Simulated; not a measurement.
# B2W: the cost of one run

Computed with an electronic-structure code, driven from Python. The levels of theory stand in the script.

## 1. Starting point

The structure is hexagonal, space group P6/mmm (No. 191). The conventional cell has a = 3.020 Å, b = 3.020 Å, c = 3.050 Å, α = 90.00°, β = 90.00°, γ = 120.00°. B (site symmetry -6m2) has 3 B at 1.74 Å and 6 W at 2.32 Å as nearest neighbours. Around W (site symmetry 6/mmm) lie 12 B at 2.32 Å.

No structure file is read: the coordinates are typed or built in the script.

## 2. The code

b2w_paw_lapw.py reads:

```python
'''PAW against all-electron LAPW for B2W.'''

import dft as az
import numpy as np
from pymatgen.core import Lattice, Structure
from pymatgen.io.ase import AseAtomsAdaptor


def count_gap(report):
    # lowest empty less highest filled band, counting bands; zero where they overlap
    return max(report.get('gap_by_band_count_ev') or 0.0, 0.0)


def main() -> None:
    pmg_structure = Structure(
        Lattice([(3.02, 0.0, 0.0), (-1.51, 2.6154, 0.0), (0.0, 0.0, 3.05)]),
        ['B', 'B', 'W'],
        [
            (1 / 3, 2 / 3, 0.5),
            (2 / 3, 1 / 3, 0.5),
            (0.0, 0.0, 0.0),
        ],
    )
    structure = az.Crystal.from_ase(AseAtomsAdaptor.get_atoms(pmg_structure))

    setup = structure.calculation()
    setup = setup.occupations('gaussian', width=0.1)
    setup = setup.scf(tolerance=1e-09)
    setup = setup.functional('pbe')
    setup = setup.kpoints(10, 10, 9, center='gamma')
    setup = setup.stress().forces()
    setup = setup.band_table()
    variants = {
        'PAW': setup.pseudopotentials('paw'),
        'LAPW': setup.pseudopotentials('all_electron', lapw=True),
    }
    # totals differ by the cores that each treatment holds, so compare what does not depend on them
    rows = []
    for label, variant in variants.items():
        data = variant.run(threads=1).report
        levels = np.array(data['eigenvalues_ev'][0]) - data['fermi_energy_ev']
        print(label, 'levels at the first k-point near E_F:', np.round(levels[np.abs(levels) < 5], 3))
        rows.append((label, data['n_electrons'], np.trace(data['stress_gpa']) / 3, float(np.abs(data['forces_ev_ang']).max()), count_gap(data)))
    lines = [','.join(['treatment', 'electrons in bands', 'P GPa', 'max force component eV/A', 'gap by band count eV'])] + [','.join(f'{v:.4f}' if isinstance(v, float) else str(v) for v in row) for row in rows]
    print('\n'.join(lines))
    with open('paw_lapw.csv', 'w') as handle:
        handle.write('\n'.join(lines) + '\n')


if __name__ == '__main__':
    main()
```

## 3. The calls as engine input

The engine receives this input (first run):

```yaml
crystal:
  lattice:
    - [3.02, 0.0, 0.0]
    - [-1.51, 2.6154, 0.0]
    - [0.0, 0.0, 3.05]
  atoms:
    - { symbol: B, position: [0.3333333333333333, 0.6666666666666666, 0.5] }
    - { symbol: B, position: [0.6666666666666666, 0.3333333333333333, 0.5] }
    - { symbol: W, position: [0.0, 0.0, 0.0] }
kpoints:
  mp_grid:
    grid: [10, 10, 9]
    shift: [0.0, 0.0, 0.0]
hamiltonian:
  xc: pbe
  pseudopotentials:
    kind: paw
scf:
  convergence:
    dr2_threshold: 1.0e-09
  occupations:
    method: gaussian
    width: 0.1
output:
  forces: true
  stress: true
  eigenvalues: true
```

## 4. Running it

Launch:

```
> python b2w_paw_lapw.py
```

What time and memory should one allow on 1 thread of Arm Neoverse V2, shared host?

About 29 s, with a peak of 0.64 GiB.
